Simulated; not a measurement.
# TeOs2: a trial structure relaxed

Where does TeOs2 go from the start given, CaC2 type (I4/mmm, No. 139)?

Method: DFT PBE, scalar-relativistic, plane waves, PAW.

## 1. Starting point

It takes space group I4/mmm (No. 139, tetragonal). The conventional cell has a = 4.244 Å, b = 4.244 Å, c = 6.961 Å, α = 90.00°, β = 90.00°, γ = 90.00°. Around Te (site symmetry 4/mmm) lie 10 Os at 2.83 to 3.07 Å. Os (site symmetry 4mm) is surrounded by 1 Os at 1.29 Å.

As a file:

```cif
data_structure
_symmetry_space_group_name_H-M 'I4/mmm'
_symmetry_Int_Tables_number 139
_cell_length_a 4.2440
_cell_length_b 4.2440
_cell_length_c 6.9606
_cell_angle_alpha 90.000
_cell_angle_beta 90.000
_cell_angle_gamma 90.000
_cell_volume 125.37
loop_
_atom_site_label
_atom_site_type_symbol
_atom_site_symmetry_multiplicity
_atom_site_Wyckoff_symbol
_atom_site_fract_x
_atom_site_fract_y
_atom_site_fract_z
_atom_site_occupancy
Te1 Te 2 a 0.00000 0.00000 0.00000 1
Os1 Os 4 e 0.50000 0.50000 0.09300 1
```

## 2. Probe: one point at the start

The input, input.yaml:

```yaml
crystal:
  lattice:
    - [-2.1220067882, 2.1220067882, 3.4803093338]
    - [2.1220067882, -2.1220067882, 3.4803093338]
    - [2.1220067882, 2.1220067882, -3.4803093338]
  atoms:
    - { symbol: Te, position: [0.0, 0.0, 0.0] }
    - { symbol: Os, position: [0.593, 0.593, 0.0] }
    - { symbol: Os, position: [0.407, 0.407, 0.0] }
basis:
  ecutwfc: 420
kpoints:
  mp_grid: { grid: [6, 6, 6] }
hamiltonian:
  xc: pbe
scf:
  occupations: { method: gaussian, width: 0.1 }
  lower_state_search: "off"
output:
  forces: true
  stress: true
  eigenvalues: true
```

Launch:

```sh
dft run input.yaml --threads 1 --pin off --max-ram 2560MiB --backend cpu --events-out ev --progress --plain --runs-dir out
```

Standard output, cut to the lines that bear on the results:

```text
Warning: RAYON_NUM_THREADS=1 ignored (pool sized by the plan → 1); use --threads N
[...]
Pseudopotentials: kind: paw
Pseudopotential: Te, paw, valence charge 16, recommended cutoff 420 eV (normal), Te.paw
Pseudopotential: Os, paw, valence charge 16, recommended cutoff 420 eV (normal), Os.paw
Functional definition: PBE
[...]
Crystal: 3 atoms, lattice volume = 62.686 Å³
Basis set: ecut = 420 eV, 1251 PW (Γ), exchange–correlation on 64×64×64 points (8 copies of the dense FFT grid, shifted against one another)
Bands: 29, of which v1, the nominal top of the filled ones, is band 24 counted from 1 (23 counted from 0)
Symmetry: 16 space group operations
Space group: I4/mmm (ITA 139), of the structure as read, at distance tolerance 4.0e-5 Å
[...]
SCF iter  11: F=-29667.753430 eV  HF=-29667.753430 eV  |F-HF|=3.88e-8  |Δ(HF+E_count)|=   8.38e-8  Δρ=7.77e-6  dr2=4.80e-8  ethr=2.08e-10  ⟨swp⟩=8.3  Hψ=4560  notcnv=0
[...]
SCF converged after 11 iterations
Free energy (F): -29667.753430 eV
[...]
E sigma→0 (E₀):  -29667.746477 eV
Entropy (-TS):   -0.013905 eV (-4.635 meV/atom)
Fermi energy:    17.449829 eV
[...]
--- Forces (eV/Å), atoms counted from 1 ---
  atom   1  Te     0.00000000     0.00000000    -0.00000000
  atom   2  Os     0.00000000     0.00000000   383.81720626
  atom   3  Os     0.00000000     0.00000000  -383.81720626
[...]
--- Stress (GPa, compression-positive) ---
       11.105075       0.000000       0.000000
        0.000000      11.105075       0.000000
        0.000000      -0.000000    1290.776970
  P = ⅓ Tr σ = 437.6624 GPa (4376.624 kbar)
--- Band table (eV; the first three rows and the last of 30) ---
[...]
```

It took 2.4 s on 1 thread of Intel Xeon 6975P-C (Granite Rapids), shared host; peak memory 0.42 GiB.

Read-out: pressure 437.7 GPa, largest force 383.82 eV/Å, gap on this mesh none (metal). With stress or forces this large, a rough relaxation on a coarse mesh goes ahead of the careful one.

(Part 1 of 3 ends here.)
